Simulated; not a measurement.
# A two-dimensional sheet of MoSe₂ of the 1T type: a line through an energy map

One line of a two-coordinate grid on a two-dimensional sheet of MoSe₂ of the 1T type (3 atoms in the cell): lattice constant a of the sheet (both vectors scaled alike) is varied, at thickness: height of Se2 above Se3, all heights scaled alike = 3.698 Å.

Method: DFT PBE+D3(BJ), scalar-relativistic, plane waves, PAW.

20 further runs of the same task are left out: 20 set aside as unsound or not needed. Runs told in other sessions of the task aren't counted.

### Step 1. The system as given

It takes space group P-3m1 (No. 164, trigonal). The conventional cell has a = 3.126 Å, b = 3.126 Å, c = 32.000 Å, α = 90.00°, β = 90.00°, γ = 120.00°. Mo (site symmetry -3m) has 6 Se at 2.58 Å in its first shell of neighbours. Se (site symmetry 3m) has 3 Mo at 2.58 Å in its first shell of neighbours.

Structure file:

```cif
data_structure
_symmetry_space_group_name_H-M 'P 1'
_symmetry_Int_Tables_number 1
_cell_length_a 3.1260
_cell_length_b 3.1260
_cell_length_c 32.0000
_cell_angle_alpha 90.000
_cell_angle_beta 90.000
_cell_angle_gamma 120.000
_cell_volume 270.81
loop_
_atom_site_label
_atom_site_type_symbol
_atom_site_fract_x
_atom_site_fract_y
_atom_site_fract_z
_atom_site_occupancy
Mo1 Mo 0.00000 0.00000 0.50000 1
Se1 Se 0.33333 0.66667 0.55778 1
Se2 Se 0.66667 0.33333 0.44222 1
```

This is the geometry of the first run shown, built on a cell relaxed beforehand with the same method.

### Step 2. What is varied

Atoms count from 1 in the order of the input.

The lattice constant and the thickness of a sheet are varied, nothing relaxed.

The axes are (1) lattice constant a of the sheet (both vectors scaled alike): 7 values from 3.072 to 3.396 Å; (2) thickness: height of Se2 above Se3, all heights scaled alike: 7 values from 3.246 to 3.698 Å.

Nothing else is relaxed. Points are written as (first, second).

### Step 3. Grid point (3.126 Å, 3.698 Å)

Along c the cell is not periodic, so the sheet has no images above or below.

input.yaml reads:

```yaml
crystal:
  lattice:
    - [3.126, 0.0, 0.0]
    - [-1.563, 2.7071954122, 0.0]
    - [0.0, 0.0, 32.0]
  atoms:
    - { symbol: Mo, position: [0.0, 0.0, 0.5] }
    - { symbol: Se, position: [0.3333333333, 0.6666666667, 0.55778125] }
    - { symbol: Se, position: [0.6666666667, 0.3333333333, 0.44221875] }
  periodic: [true, true, false]
basis:
  ecutwfc: 420
kpoints:
  mp_grid: { grid: [15, 15, 1] }
hamiltonian:
  xc: pbe
  pseudopotentials: { kind: paw, paw: { folder: soft_1 } }
  dispersion: d3bj
scf:
  occupations: { method: gaussian, width: 0.1 }
output:
  forces: true
  stress: true
  eigenvalues: true
```

Launch:

```
dft run input.yaml --threads 2 --pin off --max-ram 6144MiB --backend cpu --events-out ev --progress --plain --runs-dir out
```

What it wrote, shortened:

```text
Warning: RAYON_NUM_THREADS=2 ignored (pool sized by the plan → 2); use --threads N
[...]
Pseudopotentials: kind: paw
Pseudopotential: Mo, paw, valence charge 14, recommended cutoff 420 eV (normal), <dir>
Pseudopotential: Se, paw, valence charge 16, recommended cutoff 420 eV (normal), <dir>
Functional definition: PBE
[...]
Crystal: 3 atoms, lattice volume = 270.806 Å³
Basis set: ecut = 420 eV, 5267 PW (Γ), exchange–correlation on 48×48×432 points (8 copies of the dense FFT grid, shifted against one another)
Bands: 28, of which v1, the nominal top of the filled ones, is band 23 counted from 1 (22 counted from 0)
Symmetry: 12 space group operations
Space group: P-3m1 (ITA 164), of the structure as read, at distance tolerance 6.5e-5 Å
k-points: 27 of 225
[...]
SCF iter   1: F=—  HF=-15897.398497 eV  |F-HF|=—  |Δ(HF+E_count)|=         —  Δρ=3.10e-2  dr2=3.91e0  ethr=3.10e-3  ⟨swp⟩=14.0  Hψ=5306  notcnv=0
[...]
SCF iter   9: F=-15896.477703 eV  HF=-15896.477703 eV  |F-HF|=8.29e-9  |Δ(HF+E_count)|=   1.24e-8  Δρ=1.38e-6  dr2=1.53e-8  ethr=2.17e-10  ⟨swp⟩=17.9  Hψ=4930  notcnv=0
[...]
SCF converged after 9 iterations
Free energy (F): -15896.477703 eV
[...]
E sigma→0 (E₀):  -15896.476376 eV
Entropy (-TS):   -0.002655 eV (-0.885 meV/atom)
Fermi energy:    -4.666346 eV
[...]
--- Forces (eV/Å), atoms counted from 1 ---
  atom   1  Mo     0.00000000     0.00000000     0.00000000
  atom   2  Se    -0.00000000    -0.00000000    -0.93058139
  atom   3  Se     0.00000000     0.00000000     0.93058139
[...]
--- 2D stress c σ (N/m, compression-positive) ---
        2.437594       0.000000       0.000000
        0.000000       2.437594       0.000000
        0.000000       0.000000       0.000000
  P = ½ c Tr σ = 2.4376 N/m
--- Band table (eV; the first three rows and the last of 27) ---
[...]
  ° read free of the cell's end (the report's vacuum.weakly_bound_levels)
```

Wall time 4.1 s (2 threads of Intel Xeon 6975P-C (Granite Rapids), shared host); peak memory 0.63 GiB.

From the log: work function 4.67 eV.

### Step 4. The run at (3.180 Å, 3.698 Å)

input.yaml, as its differences from that of step 3:

```diff
@@ -2,4 +2,4 @@
   lattice:
-    - [3.126, 0.0, 0.0]
-    - [-1.563, 2.7071954122, 0.0]
+    - [3.18, 0.0, 0.0]
+    - [-1.59, 2.753960784, 0.0]
     - [0.0, 0.0, 32.0]
```

Launch:

```
dft run input.yaml --threads 2 --pin off --max-ram 6144MiB --backend cpu --events-out ev --progress --plain --runs-dir out
```

What it wrote, shortened:

```text
Warning: RAYON_NUM_THREADS=2 ignored (pool sized by the plan → 2); use --threads N
[...]
[... 4 set-up lines as earlier in the session ...]
[...]
Crystal: 3 atoms, lattice volume = 280.243 Å³
Basis set: ecut = 420 eV, 5519 PW (Γ), exchange–correlation on 48×48×432 points (8 copies of the dense FFT grid, shifted against one another)
Bands: 28, of which v1, the nominal top of the filled ones, is band 23 counted from 1 (22 counted from 0)
[... 2 set-up lines as earlier in the session ...]
k-points: 27 of 225
[...]
SCF iter   1: F=—  HF=-15897.495966 eV  |F-HF|=—  |Δ(HF+E_count)|=         —  Δρ=3.22e-2  dr2=4.69e0  ethr=3.10e-3  ⟨swp⟩=13.8  Hψ=5146  notcnv=0
[...]
SCF iter   8: F=-15896.492435 eV  HF=-15896.492435 eV  |F-HF|=2.37e-8  |Δ(HF+E_count)|=   2.97e-8  Δρ=4.34e-6  dr2=6.93e-8  ethr=2.17e-10  ⟨swp⟩=14.9  Hψ=5795  notcnv=0
[...]
SCF converged after 8 iterations
Free energy (F): -15896.492435 eV
[...]
E sigma→0 (E₀):  -15896.490834 eV
Entropy (-TS):   -0.003201 eV (-1.067 meV/atom)
Fermi energy:    -4.669219 eV
[...]
--- Forces (eV/Å), atoms counted from 1 ---
  atom   1  Mo     0.00000000     0.00000000     0.00000000
  atom   2  Se    -0.00000000     0.00000000    -1.18748928
  atom   3  Se     0.00000000    -0.00000000     1.18748928
[...]
--- 2D stress c σ (N/m, compression-positive) ---
       -0.731505       0.000000       0.000000
        0.000000      -0.731505       0.000000
        0.000000       0.000000       0.000000
  P = ½ c Tr σ = -0.7315 N/m
--- Band table (eV; the first three rows and the last of 27) ---
[...]
  ° read free of the cell's end (the report's vacuum.weakly_bound_levels)
```

It took 4 s on 2 threads of Intel Xeon 6975P-C (Granite Rapids), shared host; peak memory 0.66 GiB.

Read from this run: work function 4.67 eV.

### Step 5. Variant: occupations.method cold, occupations.width 0.3

input.yaml, as its differences from that of step 4:

```diff
@@ -19,6 +19,6 @@
 scf:
-  occupations: { method: gaussian, width: 0.1 }
+  occupations: { method: cold, width: 0.3 }
 output:
   forces: true
+  eigenvalues: true
   stress: true
-  eigenvalues: true
```

Launch:

```
dft run input.yaml --threads 2 --pin off --max-ram 6144MiB --backend cpu --events-out ev --progress --plain --runs-dir out
```

What it wrote:

```text
Warning: RAYON_NUM_THREADS=2 ignored (pool sized by the plan → 2); use --threads N
Engine: dft, x86_64-unknown-linux-gnu
[... 4 set-up lines as earlier in the session ...]
  parameter kappa = 0.804
  parameter beta = 0.06672455060314922
  exchange = pbe_x(kappa = kappa, mu = beta*pi^2/3)
  correlation = pbe_c(beta = beta)
Crystal: 3 atoms, lattice volume = 280.243 Å³
Basis set: ecut = 420 eV, 5519 PW (Γ), exchange–correlation on 48×48×432 points (8 copies of the dense FFT grid, shifted against one another)
Bands: 28, of which v1, the nominal top of the filled ones, is band 23 counted from 1 (22 counted from 0)
[... 2 set-up lines as earlier in the session ...]
k-points: 27 of 225
Non-local potential: Mo, projectors of the file, l = 0: 3, l = 1: 2, l = 2: 2, l = 3: 1
Non-local potential: Se, projectors of the file, l = 0: 2, l = 1: 2, l = 2: 3, l = 3: 1
PAW form: soft (Blöchl's): semilocal exchange-correlation on the pseudo side does not see the compensation charge
PAW one-centre angular grid: Mo, 590 points (default); XC on 64 Gauss nodes
PAW one-centre angular grid: Se, 590 points (default); XC on 64 Gauss nodes
Initial density: superposition of atomic densities (neutral atoms: chi_scale 0, normalization atom)
Initial wavefunctions: pseudopotential atomic-orbital guess
Functional: x = pbe(κ = 0.804, μ = 0.2195149727645171), c = pbe(β = 0.06672455060314922)
SCF iter   1: F=—  HF=-15897.486599 eV  |F-HF|=—  |Δ(HF+E_count)|=         —  Δρ=3.22e-2  dr2=4.71e0  ethr=3.10e-3  ⟨swp⟩=12.4  Hψ=4934  notcnv=0
preconditioner: auto → LDOS  [metal: Δε(μ)=0.113 eV  Ē_g=8.637 eV  σ=0.300 eV  W_gap=0.27  n_scr=20 (ndim 8)  ℏωp=9.4 eV  f_vac=0.760  D(μ)=1.00/eV (n_scr^D=8)  β→1.0]
SCF iter   2: F=—  HF=-15897.395547 eV  |F-HF|=—  |Δ(HF+E_count)|=   9.11e-2  S|Δr|=    0.00e0  Δρ=3.59e-2  dr2=6.96e0  ethr=3.10e-3  ⟨swp⟩=3.5  Hψ=2086  notcnv=0  defer=5
SCF iter   3: F=—  HF=-15896.496196 eV  |F-HF|=—  |Δ(HF+E_count)|=   8.99e-1  S|Δr|=    0.00e0  Δρ=5.15e-3  dr2=1.62e-1  ethr=3.10e-3  ⟨swp⟩=3.0  Hψ=1987  notcnv=0  defer=5
SCF iter   4: F=—  HF=-15896.481888 eV  |F-HF|=—  |Δ(HF+E_count)|=   1.43e-2  S|Δr|=    0.00e0  Δρ=1.08e-3  dr2=1.19e-2  ethr=3.53e-4  ⟨swp⟩=2.6  Hψ=1157  notcnv=0  defer=3
SCF iter   5: F=—  HF=-15896.479419 eV  |F-HF|=—  |Δ(HF+E_count)|=   2.47e-3  S|Δr|=    0.00e0  Δρ=3.96e-4  dr2=7.23e-4  ethr=2.60e-5  ⟨swp⟩=3.4  Hψ=1336  notcnv=0  defer=3
SCF iter   6: F=—  HF=-15896.479528 eV  |F-HF|=—  |Δ(HF+E_count)|=   1.09e-4  S|Δr|=    0.00e0  Δρ=6.27e-5  dr2=1.58e-5  ethr=1.57e-6  ⟨swp⟩=3.2  Hψ=1420  notcnv=0  defer=3
SCF iter   7: F=—  HF=-15896.479550 eV  |F-HF|=—  |Δ(HF+E_count)|=   2.23e-5  S|Δr|=    0.00e0  Δρ=1.76e-5  dr2=8.90e-7  ethr=3.43e-8  ⟨swp⟩=4.1  Hψ=1854  notcnv=0  defer=3
SCF iter   8: F=-15896.479550 eV  HF=-15896.479550 eV  |F-HF|=4.31e-8  |Δ(HF+E_count)|=   2.41e-7  S|Δr|=    0.00e0  Δρ=3.70e-6  dr2=4.25e-8  ethr=2.17e-10  ⟨swp⟩=16.3  Hψ=5312  notcnv=0
SCF 1 converged in 8 iterations: F = -15896.479550 eV  dr2 = 4.25e-8
SCF converged after 8 iterations
Stability not checked: this state was not tested for a lower state beside it, because cold or Methfessel-Paxton smearing, or corrected tetrahedra, fill the levels in a way that the test cannot read (fill_not_monotonic; see scf.lower_state_search)
Free energy (F): -15896.479550 eV
Harris-Foulkes:  -15896.479550 eV  (|F-HF|=4.31e-8)
Internal energy: -15896.520765 eV  (E = F + TS)
E sigma→0 (E₀):  -15896.493289 eV
Entropy (-TS):   0.041214 eV (13.738 meV/atom)
Fermi energy:    -4.708739 eV
--- Per-component energies (eV) ---
  E_band       = -1606.080120
  E_kinetic    = 641.379016
  E_local      = -140095.070850  (includes V_loc(G=0)·N_el)
  E_nonlocal   = -559.175062
  E_hartree    = 69671.384544
  E_xc         = -345.730534
  E_vxc        = -399.585330  (∫ρ·V_xc dr)
  E_paw        = -7472.224531  (= ΣΔE_a)
  E_vpaw       = -536.370428  (= ΣTr[D̂ρ^β])
  E_aug_tail   = -0.000675  (compensation charges beyond the density's cutoff)
  E_ewald      = 62263.986654
  E_disp       = -1.069327  (pairwise vdW)
  E_smearing   = 0.041214  (= −TS)
  E_closure    = -0.000000  (closes the sum)
  Σ components = -15896.479550   (vs F -15896.479550, Δ=0.00e0)
--- Forces (eV/Å), atoms counted from 1 ---
  atom   1  Mo     0.00000000     0.00000000     0.00000000
  atom   2  Se    -0.00000000     0.00000000    -1.28473109
  atom   3  Se     0.00000000    -0.00000000     1.28473109
  max |Σ_I F_I| component: 2.22e-16 eV/Å
--- 2D stress c σ (N/m, compression-positive) ---
       -0.365775       0.000000       0.000000
        0.000000      -0.365775       0.000000
        0.000000       0.000000       0.000000
  P = ½ c Tr σ = -0.3658 N/m
--- Band table (eV; the first three rows and the last of 27) ---
  k-point 0: bands = ["-66.0346", "-52.6593", "-52.6593", "-52.6592", "-52.6592", "-52.6194", "-52.6194", "-52.6193", "-52.6193", "-52.6064", "-52.6064", "-40.1588", "-39.9302", "-39.9302", "-19.5030", "-18.8588", "-10.6775", "-7.8841", "-6.8478", "-6.8478", "-6.2770", "-4.9119", "-4.9119", "-3.3302", "-3.3302", "-1.2418", "-1.2418", "-0.7241"]
  k-point 1: bands = ["-66.0330", "-52.6593", "-52.6592", "-52.6590", "-52.6589", "-52.6195", "-52.6194", "-52.6194", "-52.6193", "-52.6063", "-52.6062", "-40.1559", "-39.9454", "-39.9337", "-19.4328", "-18.8123", "-10.5808", "-8.0367", "-6.8098", "-6.8019", "-6.2595", "-5.1048", "-5.0455", "-3.6009", "-3.2691", "-1.6182 (-1.6182°)", "-1.2991", "-0.5985"]
  k-point 2: bands = ["-66.0287", "-52.6592", "-52.6592", "-52.6582", "-52.6581", "-52.6198", "-52.6196", "-52.6195", "-52.6194", "-52.6059", "-52.6058", "-40.1475", "-39.9882", "-39.9437", "-19.2272", "-18.6760", "-10.3026", "-8.3803", "-6.8419", "-6.7006", "-6.3286", "-5.6588", "-5.3117", "-3.9988", "-3.1969", "-2.2860", "-1.4101", "-0.3040"]
  k-point 26: bands = ["-65.9945", "-52.6560", "-52.6555", "-52.6555", "-52.6555", "-52.6215", "-52.6212", "-52.6212", "-52.6204", "-52.6028", "-52.6028", "-40.1698", "-40.1698", "-40.0814", "-17.0755", "-17.0755", "-9.7970", "-9.6951", "-9.6951", "-8.4646", "-8.0675", "-8.0675", "-4.4151", "-4.4151", "-3.2087", "-1.6879", "-1.6879", "1.2741"]
  ° read free of the cell's end (the report's vacuum.weakly_bound_levels)
```

Wall time 4.4 s (2 threads of Intel Xeon 6975P-C (Granite Rapids), shared host); peak memory 0.64 GiB.

| run | ending | energy change | gap (eV) | force (eV/Å) | cycles | time |
| --- | --- | --- | --- | --- | --- | --- |
| step 4 | converged | 0 | 0.00 | 1.19 | 8 | 4 s |
| variant | converged | -0.8 meV/atom (σ→0) | 0.00 | 1.28 | 8 | 4.4 s |

Changing the smearing moves the energy by -0.8 meV/atom (σ→0 values), and the largest force goes from 1.19 to 1.28 eV/Å.

### Step 6. Grid point (3.288 Å, 3.698 Å)

input.yaml, as its differences from that of step 4:

```diff
@@ -2,4 +2,4 @@
   lattice:
-    - [3.18, 0.0, 0.0]
-    - [-1.59, 2.753960784, 0.0]
+    - [3.288, 0.0, 0.0]
+    - [-1.644, 2.8474915277, 0.0]
     - [0.0, 0.0, 32.0]
```

Launch:

```
dft run input.yaml --threads 2 --pin off --max-ram 6144MiB --backend cpu --events-out ev --progress --plain --runs-dir out
```

What it wrote, shortened:

```text
Warning: RAYON_NUM_THREADS=2 ignored (pool sized by the plan → 2); use --threads N
[...]
[... 4 set-up lines as earlier in the session ...]
[...]
Crystal: 3 atoms, lattice volume = 299.602 Å³
Basis set: ecut = 420 eV, 5951 PW (Γ), exchange–correlation on 48×48×432 points (8 copies of the dense FFT grid, shifted against one another)
Bands: 28, of which v1, the nominal top of the filled ones, is band 23 counted from 1 (22 counted from 0)
[... 1 set-up line as earlier in the session ...]
Space group: P-3m1 (ITA 164), of the structure as read, at distance tolerance 6.7e-5 Å
k-points: 27 of 225
[...]
SCF iter   1: F=—  HF=-15897.558761 eV  |F-HF|=—  |Δ(HF+E_count)|=         —  Δρ=3.45e-2  dr2=6.56e0  ethr=3.10e-3  ⟨swp⟩=13.2  Hψ=4830  notcnv=0
[...]
SCF iter   8: F=-15896.367838 eV  HF=-15896.367838 eV  |F-HF|=3.91e-8  |Δ(HF+E_count)|=   3.35e-7  Δρ=3.69e-6  dr2=2.39e-8  ethr=2.17e-10  ⟨swp⟩=15.6  Hψ=4862  notcnv=0
[...]
SCF converged after 8 iterations
Free energy (F): -15896.367838 eV
[...]
E sigma→0 (E₀):  -15896.365379 eV
Entropy (-TS):   -0.004917 eV (-1.639 meV/atom)
Fermi energy:    -4.684046 eV
[...]
--- Forces (eV/Å), atoms counted from 1 ---
  atom   1  Mo     0.00000000     0.00000000     0.00000000
  atom   2  Se    -0.00000000    -0.00000000    -1.63562412
  atom   3  Se     0.00000000     0.00000000     1.63562412
[...]
--- 2D stress c σ (N/m, compression-positive) ---
       -5.535694      -0.000000      -0.000000
       -0.000000      -5.535694      -0.000000
        0.000000       0.000000       0.000000
  P = ½ c Tr σ = -5.5357 N/m
--- Band table (eV; the first three rows and the last of 27) ---
[...]
```

Run time: 5 s. Hardware: 2 threads of Intel Xeon 6975P-C (Granite Rapids), shared host; peak memory 0.66 GiB.

This gives work function 4.68 eV.

### Step 7. Grid point (3.342 Å, 3.698 Å)

input.yaml, as its differences from that of step 6:

```diff
@@ -2,4 +2,4 @@
   lattice:
-    - [3.288, 0.0, 0.0]
-    - [-1.644, 2.8474915277, 0.0]
+    - [3.342, 0.0, 0.0]
+    - [-1.671, 2.8942568995, 0.0]
     - [0.0, 0.0, 32.0]
```

Launch:

```
dft run input.yaml --threads 2 --pin off --max-ram 6144MiB --backend cpu --events-out ev --progress --plain --runs-dir out
```

What it wrote, shortened:

```text
Warning: RAYON_NUM_THREADS=2 ignored (pool sized by the plan → 2); use --threads N
[...]
[... 4 set-up lines as earlier in the session ...]
[...]
Crystal: 3 atoms, lattice volume = 309.523 Å³
Basis set: ecut = 420 eV, 6131 PW (Γ), exchange–correlation on 48×48×432 points (8 copies of the dense FFT grid, shifted against one another)
Bands: 28, of which v1, the nominal top of the filled ones, is band 23 counted from 1 (22 counted from 0)
[... 1 set-up line as earlier in the session ...]
Space group: P-3m1 (ITA 164), of the structure as read, at distance tolerance 6.8e-5 Å
k-points: 27 of 225
[...]
SCF iter   1: F=—  HF=-15897.540805 eV  |F-HF|=—  |Δ(HF+E_count)|=         —  Δρ=3.57e-2  dr2=7.65e0  ethr=3.10e-3  ⟨swp⟩=13.3  Hψ=4741  notcnv=0
[...]
SCF iter   8: F=-15896.242826 eV  HF=-15896.242826 eV  |F-HF|=5.03e-8  |Δ(HF+E_count)|=   6.25e-7  Δρ=4.46e-6  dr2=3.62e-8  ethr=2.17e-10  ⟨swp⟩=14.3  Hψ=5504  notcnv=0
[...]
SCF converged after 8 iterations
Free energy (F): -15896.242826 eV
[...]
E sigma→0 (E₀):  -15896.239690 eV
Entropy (-TS):   -0.006271 eV (-2.090 meV/atom)
Fermi energy:    -4.701390 eV
[...]
--- Forces (eV/Å), atoms counted from 1 ---
  atom   1  Mo     0.00000000    -0.00000000     0.00000000
  atom   2  Se     0.00000000    -0.00000000    -1.83053424
  atom   3  Se    -0.00000000     0.00000000     1.83053424
[...]
--- 2D stress c σ (N/m, compression-positive) ---
       -7.319610       0.000000       0.000000
        0.000000      -7.319610       0.000000
        0.000000       0.000000       0.000000
  P = ½ c Tr σ = -7.3196 N/m
--- Band table (eV; the first three rows and the last of 27) ---
[...]
```

Wall time 5.3 s (2 threads of Intel Xeon 6975P-C (Granite Rapids), shared host); peak memory 0.66 GiB.

This gives work function 4.70 eV.

### Step 8. Grid point (3.396 Å, 3.698 Å)

input.yaml, as its differences from that of step 7:

```diff
@@ -2,4 +2,4 @@
   lattice:
-    - [3.342, 0.0, 0.0]
-    - [-1.671, 2.8942568995, 0.0]
+    - [3.396, 0.0, 0.0]
+    - [-1.698, 2.9410222713, 0.0]
     - [0.0, 0.0, 32.0]
```

Launch:

```
dft run input.yaml --threads 2 --pin off --max-ram 6144MiB --backend cpu --events-out ev --progress --plain --runs-dir out
```

What it wrote, shortened:

```text
Warning: RAYON_NUM_THREADS=2 ignored (pool sized by the plan → 2); use --threads N
[...]
[... 4 set-up lines as earlier in the session ...]
[...]
Crystal: 3 atoms, lattice volume = 319.607 Å³
Basis set: ecut = 420 eV, 6287 PW (Γ), exchange–correlation on 48×48×432 points (8 copies of the dense FFT grid, shifted against one another)
Bands: 28, of which v1, the nominal top of the filled ones, is band 23 counted from 1 (22 counted from 0)
[... 2 set-up lines as earlier in the session ...]
k-points: 27 of 225
[...]
SCF iter   1: F=—  HF=-15897.492495 eV  |F-HF|=—  |Δ(HF+E_count)|=         —  Δρ=3.65e-2  dr2=8.66e0  ethr=3.10e-3  ⟨swp⟩=13.0  Hψ=4715  notcnv=0
[...]
SCF iter   8: F=-15896.084020 eV  HF=-15896.084020 eV  |F-HF|=9.53e-8  |Δ(HF+E_count)|=   5.74e-7  Δρ=2.83e-6  dr2=1.41e-8  ethr=2.17e-10  ⟨swp⟩=13.6  Hψ=5313  notcnv=0
[...]
SCF converged after 8 iterations
Free energy (F): -15896.084020 eV
[...]
E sigma→0 (E₀):  -15896.080090 eV
Entropy (-TS):   -0.007861 eV (-2.620 meV/atom)
Fermi energy:    -4.725469 eV
[...]
--- Forces (eV/Å), atoms counted from 1 ---
  atom   1  Mo     0.00000000     0.00000000     0.00000000
  atom   2  Se    -0.00000000    -0.00000000    -2.00745315
  atom   3  Se     0.00000000     0.00000000     2.00745315
[...]
--- 2D stress c σ (N/m, compression-positive) ---
       -8.775693       0.000000       0.000000
        0.000000      -8.775693       0.000000
        0.000000       0.000000       0.000000
  P = ½ c Tr σ = -8.7757 N/m
--- Band table (eV; the first three rows and the last of 27) ---
[...]
```

It took 5.1 s on 2 threads of Intel Xeon 6975P-C (Granite Rapids), shared host; peak memory 0.67 GiB.

From the log: work function 4.73 eV.

### Step 9. The line in numbers

```
lattice constant a of the sheet (both vectors scaled alike) (Å)  step  energy (meV/atom)  slope (meV/atom per Å)  work function of the top face (eV)
                                                          3.072     –                 31                    −687                               4.651
                                                          3.126     3                4.9                    −275                               4.666
                                                          3.180     4                  0                      84                               4.669
                                                          3.234     –                 13                     392                               4.674
                                                          3.288     6                 42                     656                               4.684
                                                          3.342     7                 83                     881                               4.701
                                                          3.396     8                136                    1074                               4.726
```

Energies count from the lowest point of the line. Rows without a step come from runs not printed here or follow by symmetry. Slopes come from the forces (and the stress, where the cell changes), not from differences of energies.

| run | outcome |
| --- | --- |
| step 5, run with occupations.method cold, occupations.width 0.3 (against step 4) | -0.8 meV/atom; the largest force goes from 1.19 to 1.28 eV/Å |

**Reading.** The lowest point computed on the line is at 3.180 Å. Energies and slopes round the minimum, fitted together, put the minimum at 3.1665 Å, with a curvature of about 6400 meV/atom per Å². The highest point computed, at 3.396 Å, lies 136 meV/atom above the lowest. This is one cut through a surface in two coordinates; the map's lowest point lies off it.
